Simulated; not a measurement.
**LiSc4: from a guess to a relaxed structure**

The task: take a trial cell of LiSc4 to zero force and stress.

Program: an electronic-structure code. Level of theory: DFT PBE, scalar-relativistic, plane waves, PAW. These are calculated values, not measurements.

**1. The starting structure**

It takes space group Pm-3m (No. 221, cubic). Conventional cell: a = 4.413 Å, b = 4.413 Å, c = 4.413 Å, α = 90.00°, β = 90.00°, γ = 90.00°. Around Li (site symmetry m-3m) lie 12 Sc at 3.12 Å. Sc (site symmetry 4/mmm) is surrounded by 2 Sc at 2.21 Å. Around Sc (site symmetry m-3m) lie 6 Sc at 2.21 Å.

Coordinates:

```cif
data_structure
_symmetry_space_group_name_H-M 'P 1'
_symmetry_Int_Tables_number 1
_cell_length_a 4.4126
_cell_length_b 4.4126
_cell_length_c 4.4126
_cell_angle_alpha 90.000
_cell_angle_beta 90.000
_cell_angle_gamma 90.000
_cell_volume 85.92
loop_
_atom_site_label
_atom_site_type_symbol
_atom_site_fract_x
_atom_site_fract_y
_atom_site_fract_z
_atom_site_occupancy
Li1 Li 0.00000 0.00000 0.00000 1
Sc1 Sc 0.00000 0.50000 0.50000 1
Sc2 Sc 0.50000 0.00000 0.50000 1
Sc3 Sc 0.50000 0.50000 0.00000 1
Sc4 Sc 0.50000 0.50000 0.50000 1
```

Recipe of the guess: random cell by space group and Wyckoff sites (Pm-3m, No. 221). Its size is a rough estimate.

**2. Probe: one point on a coarse mesh**

Input file input.yaml:

```yaml
crystal:
  lattice:
    - [4.4125583, 0.0, 0.0]
    - [0.0, 4.4125583, 0.0]
    - [0.0, 0.0, 4.4125583]
  atoms:
    - { symbol: Li, position: [0.0, 0.0, 0.0] }
    - { symbol: Sc, position: [0.0, 0.5, 0.5] }
    - { symbol: Sc, position: [0.5, 0.0, 0.5] }
    - { symbol: Sc, position: [0.5, 0.5, 0.0] }
    - { symbol: Sc, position: [0.5, 0.5, 0.5] }
basis:
  ecutwfc: 420
kpoints:
  mp_grid: { grid: [4, 4, 4] }
hamiltonian:
  xc: pbe
scf:
  occupations: { method: gaussian, width: 0.1 }
  lower_state_search: "off"
output:
  forces: true
  stress: true
  eigenvalues: true
```

Run with:

```sh
$ dft run input.yaml --threads 1 --pin off --max-ram 2048MiB --backend cpu --events-out ev --progress --plain --runs-dir out
```

The program printed:

```text
[... 33 lines left out ...]
SCF 1 converged in 8 iterations: F = -8740.618232 eV  dr2 = 9.96e-9
SCF converged after 8 iterations
Free energy (F): -8740.618232 eV
Harris-Foulkes:  -8740.618232 eV  (|F-HF|=2.92e-9)
Internal energy: -8740.600561 eV  (E = F + TS)
E sigma→0 (E₀):  -8740.609397 eV
Entropy (-TS):   -0.017672 eV (-3.534 meV/atom)
Fermi energy:    11.344930 eV
--- Per-component energies (eV) ---
  E_band       = -628.589433
  E_kinetic    = 1108.969899
  E_local      = -4017.853237  (includes V_loc(G=0)·N_el)
  E_nonlocal   = 323.730101
  E_hartree    = 1499.188651
  E_xc         = -438.216362
  E_vxc        = -544.612538  (∫ρ·V_xc dr)
  E_paw        = -3855.819847  (= ΣΔE_a)
  E_vpaw       = -497.198397  (= ΣTr[D̂ρ^β])
  E_aug_tail   = 0.000048  (compensation charges beyond the density's cutoff)
  E_ewald      = -3360.599815
  E_smearing   = -0.017672  (= −TS)
  E_closure    = -0.000000  (closes the sum)
  Σ components = -8740.618232   (vs F -8740.618232, Δ=0.00e0)
--- Forces (eV/Å), atoms counted from 1 ---
  atom   1  Li    -0.00000000     0.00000000    -0.00000000
  atom   2  Sc     0.00000000    -0.00000000     0.00000000
  atom   3  Sc    -0.00000000    -0.00000000     0.00000000
  atom   4  Sc     0.00000000    -0.00000000    -0.00000000
  atom   5  Sc     0.00000000    -0.00000000     0.00000000
  max |Σ_I F_I| component: 6.41e-29 eV/Å
--- Stress (GPa, compression-positive) ---
       27.219516      -0.000000       0.000000
       -0.000000      27.219516       0.000000
        0.000000       0.000000      27.219516
  P = ⅓ Tr σ = 27.2195 GPa (272.195 kbar)
--- Band table (eV; the first three rows and the last of 10) ---
  k-point 0: bands = ["-38.1770", "-37.5843", "-37.5843", "-35.9374", "-34.1313", "-18.3908", "-18.3908", "-18.3908", "-16.1946", "-16.1946", "-16.1946", "-16.1919", "-16.1919", "-16.1919", "-13.5623", "-13.5623", "-13.5623", "6.6359", "8.4766", "8.4766", "8.4766", "10.2054", "10.2054", "11.0247", "11.0247", "11.5345", "13.4855", "13.4855", "13.4855"]
  k-point 1: bands = ["-38.1069", "-37.6067", "-37.5842", "-36.0173", "-34.1314", "-18.3705", "-18.3705", "-17.8272", "-16.2241", "-16.2168", "-16.2168", "-16.1962", "-16.1929", "-16.1929", "-14.2661", "-13.5732", "-13.5732", "7.1603", "8.5618", "8.9056", "8.9056", "9.9967", "10.3557", "11.0937", "11.3706", "11.9657", "12.7601", "12.7601", "13.4781"]
  k-point 2: bands = ["-38.0225", "-37.6405", "-37.5840", "-36.0997", "-34.1314", "-18.3498", "-18.3498", "-16.6736", "-16.5454", "-16.2408", "-16.2408", "-16.2005", "-16.1926", "-16.1926", "-15.2606", "-13.5839", "-13.5839", "8.3244", "8.6532", "8.6838", "9.4637", "9.4637", "10.4508", "11.2165", "12.0208", "12.3880", "12.3880", "12.6186", "13.4171"]
  k-point 9: bands = ["-37.6397", "-37.6397", "-37.6397", "-36.5547", "-34.1313", "-16.7324", "-16.6412", "-16.6412", "-16.4489", "-16.4489", "-16.4489", "-16.0421", "-16.0421", "-16.0421", "-15.5635", "-15.5635", "-15.5635", "9.7565", "10.4137", "10.4137", "10.4137", "10.6173", "10.6173", "10.6173", "12.6016", "12.6016", "12.6016", "14.3674", "14.3674"]
```

It took 1.5 s on 1 thread of Arm Neoverse V2, shared host; peak memory 0.32 GiB.

Read-out: pressure 27.2 GPa, largest force 0.00 eV/Å, gap on this mesh none (metal). A cheap, loose relaxation comes first.

**3. Coarse relaxation**

input.yaml, as its differences from that of step 2:

```diff
@@ -24 +24,6 @@
   eigenvalues: true
+relax:
+  adjacent_minimum: "off"
+  f_tol: 0.04
+  max_steps: 70
+  cell: { stress_tol: 0.4 }
```

Run with:

```sh
$ dft run input.yaml --threads 1 --pin off --max-ram 2048MiB --backend cpu --events-out ev --progress --plain --runs-dir out
```

The program printed:

```text
Warning: RAYON_NUM_THREADS=1 ignored (pool sized by the plan → 1); use --threads N
Engine: dft, aarch64-unknown-linux-gnu
Pseudopotentials: kind: paw
Pseudopotential: Li, paw, valence charge 3, recommended cutoff 420 eV (normal), Li.paw
Pseudopotential: Sc, paw, valence charge 11, recommended cutoff 420 eV (normal), Sc.paw
Functional definition: PBE
  parameter kappa = 0.804
  parameter beta = 0.06672455060314922
  exchange = pbe_x(kappa = kappa, mu = beta*pi^2/3)
  correlation = pbe_c(beta = beta)
Crystal: 5 atoms, lattice volume = 85.915 Å³
Basis set: ecut = 420 eV, 1743 PW (Γ), exchange–correlation on 60×60×60 points (8 copies of the dense FFT grid, shifted against one another)
Bands: 29, of which v1, the nominal top of the filled ones, is band 24 counted from 1 (23 counted from 0)
Symmetry: 48 space group operations
Space group: Pm-3m (ITA 221), of the structure as read, at distance tolerance 4.4e-5 Å
k-points: 10 of 64
Non-local potential: Li, projectors of the file, l = 0: 3, l = 1: 2, l = 2: 1
Non-local potential: Sc, projectors of the file, l = 0: 3, l = 1: 2, l = 2: 3, l = 3: 1
PAW form: soft (Blöchl's): semilocal exchange-correlation on the pseudo side does not see the compensation charge
PAW one-centre angular grid: Li, 110 points (default); XC on 64 Gauss nodes
PAW one-centre angular grid: Sc, 590 points (default); XC on 64 Gauss nodes
Initial density: superposition of atomic densities (neutral atoms: chi_scale 0, normalization atom), corrected by the library's trained network
Initial wavefunctions: pseudopotential atomic-orbital guess
Functional: x = pbe(κ = 0.804, μ = 0.2195149727645171), c = pbe(β = 0.06672455060314922)
SCF iter   1: F=—  HF=-8740.755456 eV  |F-HF|=—  |Δ(HF+E_count)|=         —  Δρ=2.22e-2  dr2=8.03e-1  ethr=1.77e-3  ⟨swp⟩=4.9  Hψ=1196  notcnv=0
preconditioner: auto → Kerker (q_TF=auto, 2.467 Å⁻¹)  [metal: Δε(μ)=0.058 eV  Ē_g=2.652 eV  σ=0.100 eV  W_gap=0.32  n_scr=26 (ndim 8)  ℏωp=14.4 eV  f_vac=0.000  D(μ)=6.23/eV (n_scr^D=80)]
SCF iter   2: F=—  HF=-8740.634010 eV  |F-HF|=—  |Δ(HF+E_count)|=   1.21e-1  Δρ=8.40e-3  dr2=1.17e-1  ethr=1.71e-3  ⟨swp⟩=2.0  Hψ=457  notcnv=0  defer=5
SCF iter   3: F=—  HF=-8740.617943 eV  |F-HF|=—  |Δ(HF+E_count)|=   1.61e-2  Δρ=2.30e-3  dr2=5.32e-3  ethr=2.49e-4  ⟨swp⟩=2.0  Hψ=383  notcnv=0  defer=7
SCF iter   4: F=—  HF=-8740.617582 eV  |F-HF|=—  |Δ(HF+E_count)|=   3.61e-4  Δρ=5.44e-4  dr2=3.70e-4  ethr=1.13e-5  ⟨swp⟩=2.0  Hψ=344  notcnv=0  defer=7
SCF iter   5: F=—  HF=-8740.617524 eV  |F-HF|=—  |Δ(HF+E_count)|=   5.75e-5  Δρ=1.80e-4  dr2=4.80e-5  ethr=7.87e-7  ⟨swp⟩=2.2  Hψ=394  notcnv=0  defer=7
SCF iter   6: F=—  HF=-8740.618233 eV  |F-HF|=—  |Δ(HF+E_count)|=   7.09e-4  Δρ=5.75e-5  dr2=3.02e-6  ethr=1.02e-7  ⟨swp⟩=2.0  Hψ=489  notcnv=0  defer=7
SCF iter   7: F=—  HF=-8740.618232 eV  |F-HF|=—  |Δ(HF+E_count)|=   3.22e-7  Δρ=1.36e-5  dr2=3.07e-7  ethr=6.43e-9  ⟨swp⟩=3.0  Hψ=533  notcnv=0  defer=7
SCF iter   8: F=-8740.618232 eV  HF=-8740.618232 eV  |F-HF|=2.92e-9  |Δ(HF+E_count)|=   3.80e-8  Δρ=2.87e-6  dr2=9.96e-9  ethr=2.13e-10  ⟨swp⟩=8.2  Hψ=1095  notcnv=0
SCF 1 converged in 8 iterations: F = -8740.618232 eV  dr2 = 9.96e-9
relax step   1: F+E_penalty+E_count = -8740.61823230 eV  Δ(F+E_penalty+E_count) = +0.000e0 eV  max|allowed force component| = 3.226e-29 eV/Å  Δτ_max = 0.0000 Å  P = +27.220 GPa  Ω = 85.915 Å³  (8 SCF iters, dr2 threshold 1.00e-7 eV, accepted)
Crystal: 5 atoms, lattice volume = 99.103 Å³
Basis set: ecut = 420 eV, 1935 PW (Γ), exchange–correlation on 60×60×60 points (8 copies of the dense FFT grid, shifted against one another)
Initial density: handed on by an earlier stage of this run
Initial wavefunctions: those handed on with the density
SCF iter   1: F=—  HF=-8742.600509 eV  |F-HF|=—  |Δ(HF+E_count)|=         —  Δρ=2.44e-2  dr2=1.71e0  ethr=3.10e-3  ⟨swp⟩=7.1  Hψ=1189  notcnv=0
preconditioner: auto → Kerker (q_TF=auto, 2.409 Å⁻¹)  [metal: Δε(μ)=0.029 eV  Ē_g=2.352 eV  σ=0.100 eV  W_gap=0.16  n_scr=26 (ndim 8)  ℏωp=13.4 eV  f_vac=0.000  D(μ)=6.11/eV (n_scr^D=80)]
SCF iter   2: F=—  HF=-8742.390385 eV  |F-HF|=—  |Δ(HF+E_count)|=   2.10e-1  Δρ=1.06e-2  dr2=3.89e-1  ethr=3.10e-3  ⟨swp⟩=2.0  Hψ=440  notcnv=0  defer=3
SCF iter   3: F=—  HF=-8742.326068 eV  |F-HF|=—  |Δ(HF+E_count)|=   6.43e-2  Δρ=2.20e-3  dr2=1.40e-2  ethr=8.28e-4  ⟨swp⟩=2.1  Hψ=389  notcnv=0  defer=5
SCF iter   4: F=—  HF=-8742.322879 eV  |F-HF|=—  |Δ(HF+E_count)|=   3.19e-3  Δρ=6.67e-4  dr2=1.36e-3  ethr=2.98e-5  ⟨swp⟩=2.0  Hψ=362  notcnv=0  defer=5
SCF iter   5: F=—  HF=-8742.322514 eV  |F-HF|=—  |Δ(HF+E_count)|=   3.65e-4  Δρ=2.23e-4  dr2=1.06e-4  ethr=2.89e-6  ⟨swp⟩=2.0  Hψ=374  notcnv=0  defer=5
SCF iter   6: F=—  HF=-8742.323806 eV  |F-HF|=—  |Δ(HF+E_count)|=   1.29e-3  Δρ=7.09e-5  dr2=8.37e-6  ethr=2.25e-7  ⟨swp⟩=2.0  Hψ=489  notcnv=0  defer=5
SCF iter   7: F=-8742.323804 eV  HF=-8742.323804 eV  |F-HF|=1.35e-7  |Δ(HF+E_count)|=   2.31e-6  Δρ=2.00e-5  dr2=4.85e-7  ethr=1.06e-9  ⟨swp⟩=6.6  Hψ=1517  notcnv=0
SCF 2 converged in 7 iterations: F = -8742.323804 eV  dr2 = 4.85e-7
relax step   2: F+E_penalty+E_count = -8742.32380389 eV  Δ(F+E_penalty+E_count) = -1.706e0 eV  max|allowed force component| = 1.995e-29 eV/Å  Δτ_max = 0.0000 Å  P = +15.525 GPa  Ω = 99.103 Å³  energy of the carried Pulay correction = -2.688e-3 eV  (7 SCF iters, dr2 threshold 5.00e-7 eV, accepted)
Crystal: 5 atoms, lattice volume = 113.576 Å³
Basis set: ecut = 420 eV, 2205 PW (Γ), exchange–correlation on 60×60×60 points (8 copies of the dense FFT grid, shifted against one another)
SCF iter   1: F=—  HF=-8743.617881 eV  |F-HF|=—  |Δ(HF+E_count)|=         —  Δρ=2.05e-2  dr2=1.47e0  ethr=3.10e-3  ⟨swp⟩=8.1  Hψ=1232  notcnv=0
preconditioner: auto → Kerker (q_TF=auto, 2.355 Å⁻¹)  [metal: Δε(μ)=0.016 eV  Ē_g=2.143 eV  σ=0.100 eV  W_gap=0.09  n_scr=26 (ndim 8)  ℏωp=12.6 eV  f_vac=0.000  D(μ)=3.50/eV (n_scr^D=26)]
SCF iter   2: F=—  HF=-8743.431260 eV  |F-HF|=—  |Δ(HF+E_count)|=   1.87e-1  Δρ=7.93e-3  dr2=2.65e-1  ethr=3.10e-3  ⟨swp⟩=2.0  Hψ=439  notcnv=0
SCF iter   3: F=—  HF=-8743.392074 eV  |F-HF|=—  |Δ(HF+E_count)|=   3.92e-2  Δρ=2.02e-3  dr2=7.87e-3  ethr=5.63e-4  ⟨swp⟩=2.2  Hψ=391  notcnv=0  defer=1
SCF iter   4: F=—  HF=-8743.390530 eV  |F-HF|=—  |Δ(HF+E_count)|=   1.54e-3  Δρ=7.17e-4  dr2=2.07e-3  ethr=1.68e-5  ⟨swp⟩=2.0  Hψ=488  notcnv=0  defer=1
SCF iter   5: F=—  HF=-8743.390126 eV  |F-HF|=—  |Δ(HF+E_count)|=   4.04e-4  Δρ=3.04e-4  dr2=2.34e-4  ethr=4.41e-6  ⟨swp⟩=2.0  Hψ=486  notcnv=0  defer=1
SCF iter   6: F=—  HF=-8743.391721 eV  |F-HF|=—  |Δ(HF+E_count)|=   1.59e-3  Δρ=8.58e-5  dr2=1.72e-5  ethr=4.98e-7  ⟨swp⟩=2.0  Hψ=349  notcnv=0  defer=1
SCF iter   7: F=—  HF=-8743.391716 eV  |F-HF|=—  |Δ(HF+E_count)|=   5.04e-6  Δρ=3.36e-5  dr2=2.19e-6  ethr=3.66e-8  ⟨swp⟩=2.0  Hψ=489  notcnv=0  defer=1
SCF iter   8: F=-8743.391716 eV  HF=-8743.391716 eV  |F-HF|=3.36e-8  |Δ(HF+E_count)|=   2.73e-7  Δρ=7.17e-6  dr2=7.63e-8  ethr=1.06e-9  ⟨swp⟩=7.0  Hψ=1340  notcnv=0
SCF 3 converged in 8 iterations: F = -8743.391716 eV  dr2 = 7.63e-8
relax step   3: F+E_penalty+E_count = -8743.39171556 eV  Δ(F+E_penalty+E_count) = -1.068e0 eV  max|allowed force component| = 4.717e-29 eV/Å  Δτ_max = 0.0000 Å  P = +8.548 GPa  Ω = 113.576 Å³  energy of the carried Pulay correction = -5.025e-3 eV  (8 SCF iters, dr2 threshold 5.00e-7 eV, accepted)
[... 12 lines left out ...]
relax step   4: F+E_penalty+E_count = -8743.94667505 eV  Δ(F+E_penalty+E_count) = -5.550e-1 eV  max|allowed force component| = 5.622e-29 eV/Å  Δτ_max = 0.0000 Å  P = +2.706 GPa  Ω = 129.816 Å³  energy of the carried Pulay correction = -7.120e-3 eV  (7 SCF iters, dr2 threshold 5.00e-7 eV, accepted)
[... 12 lines left out ...]
relax step   5: F+E_penalty+E_count = -8744.02011374 eV  Δ(F+E_penalty+E_count) = -7.344e-2 eV  max|allowed force component| = 5.966e-29 eV/Å  Δτ_max = 0.0000 Å  P = -0.066 GPa  Ω = 139.008 Å³  energy of the carried Pulay correction = -8.122e-3 eV  (7 SCF iters, dr2 threshold 5.00e-7 eV, accepted)
[... 12 lines left out ...]
relax step   6: F+E_penalty+E_count = -8744.09572082 eV  Δ(F+E_penalty+E_count) = -7.561e-2 eV  max|allowed force component| = 8.875e-29 eV/Å  Δτ_max = 0.0000 Å  P = +1.002 GPa  Ω = 139.008 Å³  stress off target by 1.00e0 GPa  SCF on the basis re-selected at this cell (its energy is not comparable with the rows above)  (7 SCF iters)
[... 13 lines left out ...]
relax step   7: F+E_penalty+E_count = -8744.10958866 eV  Δ(F+E_penalty+E_count) = -1.387e-2 eV  max|allowed force component| = 1.260e-29 eV/Å  Δτ_max = 0.0000 Å  P = +0.295 GPa  Ω = 142.589 Å³  energy of the carried Pulay correction = -4.396e-4 eV  (6 SCF iters, dr2 threshold 5.00e-7 eV, accepted)
iter 1 solved again at ethr=1.86e-6 eV; its pass at ethr=3.10e-3 eV (dr2=8.74e-4 eV) is discarded
SCF iter   1: F=—  HF=-8744.110247 eV  |F-HF|=—  |Δ(HF+E_count)|=         —  Δρ=3.87e-5  dr2=2.79e-7  ethr=1.86e-6  ⟨swp⟩=2.9  Hψ=1754  notcnv=0
eigensolver tolerance schedule: the retry pair's looser diagonalisation over-reported the residual by 3128.43 of it (diagonalisation noise at an unbounded share of the residual, at the tolerance the schedule requests for it); recorded, not acted on — ethr = c·dr2/N_el stays at c = 1.0e-1
preconditioner: auto → Kerker (q_TF=auto, 2.268 Å⁻¹)  [metal: Δε(μ)=0.088 eV  Ē_g=1.860 eV  σ=0.100 eV  W_gap=0.45  n_scr=26 (ndim 8)  ℏωp=11.2 eV  f_vac=0.000  D(μ)=3.89/eV (n_scr^D=26)]
SCF iter   2: F=—  HF=-8744.110020 eV  |F-HF|=—  |Δ(HF+E_count)|=   2.26e-4  Δρ=2.17e-5  dr2=1.10e-7  ethr=5.94e-10  ⟨swp⟩=3.0  Hψ=559  notcnv=0
SCF iter   3: F=—  HF=-8744.110022 eV  |F-HF|=—  |Δ(HF+E_count)|=   1.50e-6  Δρ=2.20e-6  dr2=1.01e-8  ethr=2.33e-10  ⟨swp⟩=3.0  Hψ=543  notcnv=0
SCF iter   4: F=—  HF=-8744.110022 eV  |F-HF|=—  |Δ(HF+E_count)|=  6.00e-11  Δρ=1.12e-6  dr2=3.83e-9  ethr=2.14e-11  ⟨swp⟩=2.2  Hψ=390  notcnv=0
iter 5 did not close the SCF: its close was put off for the readings that it lacked (scf_convergence_deferred on its scf_iter line)
SCF iter   5: F=-8744.110022 eV  HF=-8744.110022 eV  |F-HF|=5.75e-10  |Δ(HF+E_count)|=  3.09e-11  Δρ=5.37e-7  dr2=8.73e-10  ethr=8.14e-12  ⟨swp⟩=2.0  Hψ=356  notcnv=0
SCF iter   6: F=-8744.110022 eV  HF=-8744.110022 eV  |F-HF|=2.00e-11  |Δ(HF+E_count)|=  1.46e-10  Δρ=1.22e-7  dr2=3.56e-11  ethr=1.86e-12  ⟨swp⟩=2.6  Hψ=924  notcnv=0
SCF 8 converged in 6 iterations: F = -8744.110022 eV  dr2 = 3.56e-11
relax step   8: F+E_penalty+E_count = -8744.11002194 eV  Δ(F+E_penalty+E_count) = -4.333e-4 eV  max|allowed force component| = 1.292e-29 eV/Å  Δτ_max = 0.0000 Å  P = +0.294 GPa  Ω = 142.589 Å³  stress off target by 2.94e-1 GPa  SCF on the basis re-selected at this cell (its energy is not comparable with the rows above)  (6 SCF iters)
basis re-selected at this cell: Δ(F+E_penalty+E_count) = -4.333e-4 eV, ΔP = -0.001 GPa vs the last step (what re-selecting the basis moved, of the pressure what is left beyond the Pulay correction that the steps carried, after the strain that the cell walked since its last selection, with what the two solves' SCF thresholds leave and, on support functions, any second-order correction that the steps lacked; it is no measure of the basis error at this ecutwfc). This SCF's stress stands 2.94e-1 GPa from its target on what of the cell is left free (relax.cell.stress_tol is 4.00e-1 GPa) and its largest allowed force component is 1.29e-29 eV/Å (relax.f_tol is 4.00e-2 eV/Å): within both
SCF converged after 6 iterations
Free energy (F): -8744.110022 eV
Harris-Foulkes:  -8744.110022 eV  (|F-HF|=2.00e-11)
Internal energy: -8744.090550 eV  (E = F + TS)
E sigma→0 (E₀):  -8744.100286 eV
Entropy (-TS):   -0.019472 eV (-3.894 meV/atom)
Fermi energy:    5.920459 eV
--- Per-component energies (eV) ---
  E_band       = -898.683382
  E_kinetic    = 1066.132996
  E_local      = -4752.954709  (includes V_loc(G=0)·N_el)
  E_nonlocal   = 308.171554
  E_hartree    = 1744.650442
  E_xc         = -425.233368
  E_vxc        = -526.790010  (∫ρ·V_xc dr)
  E_paw        = -3846.425323  (= ΣΔE_a)
  E_vpaw       = -482.544210  (= ΣTr[D̂ρ^β])
  E_aug_tail   = 0.000048  (compensation charges beyond the density's cutoff)
  E_ewald      = -2838.432190
  E_smearing   = -0.019472  (= −TS)
  E_closure    = -0.000000  (closes the sum)
  Σ components = -8744.110022   (vs F -8744.110022, Δ=0.00e0)
--- Forces (eV/Å), atoms counted from 1 ---
  atom   1  Li     0.00000000     0.00000000    -0.00000000
  atom   2  Sc     0.00000000    -0.00000000    -0.00000000
  atom   3  Sc     0.00000000    -0.00000000     0.00000000
  atom   4  Sc    -0.00000000    -0.00000000    -0.00000000
  atom   5  Sc    -0.00000000    -0.00000000    -0.00000000
  max |Σ_I F_I| component: 1.37e-29 eV/Å
--- Stress (GPa, compression-positive) ---
        0.293774      -0.000000      -0.000000
       -0.000000       0.293774      -0.000000
       -0.000000       0.000000       0.293774
  P = ⅓ Tr σ = 0.2938 GPa (2.938 kbar)
--- Band table (eV; the first three rows and the last of 10) ---
  k-point 0: bands = ["-43.9143", "-43.8795", "-43.8795", "-42.2401", "-40.6487", "-22.7905", "-22.7905", "-22.7905", "-22.5287", "-22.5287", "-22.5287", "-22.5181", "-22.5181", "-22.5181", "-20.7654", "-20.7654", "-20.7654", "1.7951", "4.7939", "4.7939", "4.7939", "5.3346", "5.3346", "5.4021", "6.2526", "6.2526", "7.0143", "7.0143", "7.0143"]
  k-point 1: bands = ["-43.9091", "-43.8814", "-43.8795", "-42.2451", "-40.6487", "-22.7841", "-22.7841", "-22.6740", "-22.5309", "-22.5309", "-22.5290", "-22.5212", "-22.5212", "-22.5165", "-20.9091", "-20.7674", "-20.7674", "2.1614", "4.6829", "4.8493", "4.9737", "4.9737", "5.4836", "5.7222", "6.2199", "6.3981", "6.7491", "6.7491", "7.1571"]
  k-point 2: bands = ["-43.9028", "-43.8843", "-43.8795", "-42.2500", "-40.6487", "-22.7774", "-22.7774", "-22.5518", "-22.5348", "-22.5348", "-22.5294", "-22.5230", "-22.5230", "-22.4981", "-21.0750", "-20.7694", "-20.7694", "2.8701", "3.6586", "4.9088", "5.1992", "5.1992", "5.6195", "5.8395", "6.5376", "6.5376", "6.7089", "6.7921", "7.4102"]
  k-point 9: bands = ["-43.8843", "-43.8843", "-43.8843", "-42.2704", "-40.6487", "-22.5676", "-22.5676", "-22.5676", "-22.5416", "-22.5030", "-22.5030", "-22.5030", "-22.4760", "-22.4760", "-21.0892", "-21.0892", "-21.0892", "4.8774", "4.8774", "4.8774", "5.2916", "5.4360", "5.4360", "5.4360", "5.9435", "7.0985", "7.0985", "7.0985", "7.7122"]
--- Relaxed structure (6 steps of the walk, 6 accepted, 2 SCFs on fresh bases) ---
  F+E_penalty+E_count = -8744.11002194 eV   max|allowed force component| = 1.292e-29 eV/Å   (the final SCF, on the basis selected at the relaxed cell)
  cell:  # Å, volume = 142.5891 Å³
    - [5.2243075100560565, 3.1898214703913594e-33, -8.552847072295026e-50]
    - [1.3922868556299395e-33, 5.2243075100560565, 0.0]
    - [1.2839532962581565e-34, 0.0, 5.2243075100560565]
  atoms:
    - { symbol: Li, position: [-5.383075840784565e-34, -2.0368395073290767e-35, -2.0368395073325748e-35] }
    - { symbol: Sc, position: [-5.819541449496113e-35, 0.5, 0.5] }
    - { symbol: Sc, position: [0.5, 9.602243391629153e-35, 0.5] }
    - { symbol: Sc, position: [0.5, 0.5, 6.692472666914542e-35] }
    - { symbol: Sc, position: [0.5, 0.5, 0.5] }
```

Run time: 15 s. Hardware: 1 thread of Arm Neoverse V2, shared host; peak memory 0.38 GiB.

The steps of the relaxation:

| step | E - E(step 1) (eV/cell) | largest force component (eV/Å) | pressure (GPa) | volume (Å³) |
| --- | --- | --- | --- | --- |
| 1 | 0.0000 | 0.0000 | 27.22 | 85.92 |
| 2 | -1.7056 | 0.0000 | 15.53 | 99.10 |
| 3 | -2.7735 | 0.0000 | 8.55 | 113.58 |
| 4 | -3.3284 | 0.0000 | 2.71 | 129.82 |
| 5 | -3.4019 | 0.0000 | -0.07 | 139.01 |
| 6 | -3.4775 | 0.0000 | 1.00 | 139.01 |
| 7 | -3.4914 | 0.0000 | 0.29 | 142.59 |
| 8 | -3.4918 | 0.0000 | 0.29 | 142.59 |

Step 1 is the start. Steps 6, 8 each repeat the geometry before them on a plane-wave basis chosen anew, so the energy can jump there without any move.

|  | before | after | change |
| --- | --- | --- | --- |
| a (Å) | 4.413 | 5.224 | +18.4 % |
| b (Å) | 4.413 | 5.224 | +18.4 % |
| c (Å) | 4.413 | 5.224 | +18.4 % |
| volume (Å³/atom) | 17.18 | 28.52 | +66.0 % |
| shortest distance (Å) | 2.206 | 2.612 | +18.4 % |
| space group (0.01 Å) | Pm-3m | Pm-3m | same |

The run keeps the 48 symmetry operations of the start, so it could not have lowered the symmetry.

(Continued in part 2 of 2.)
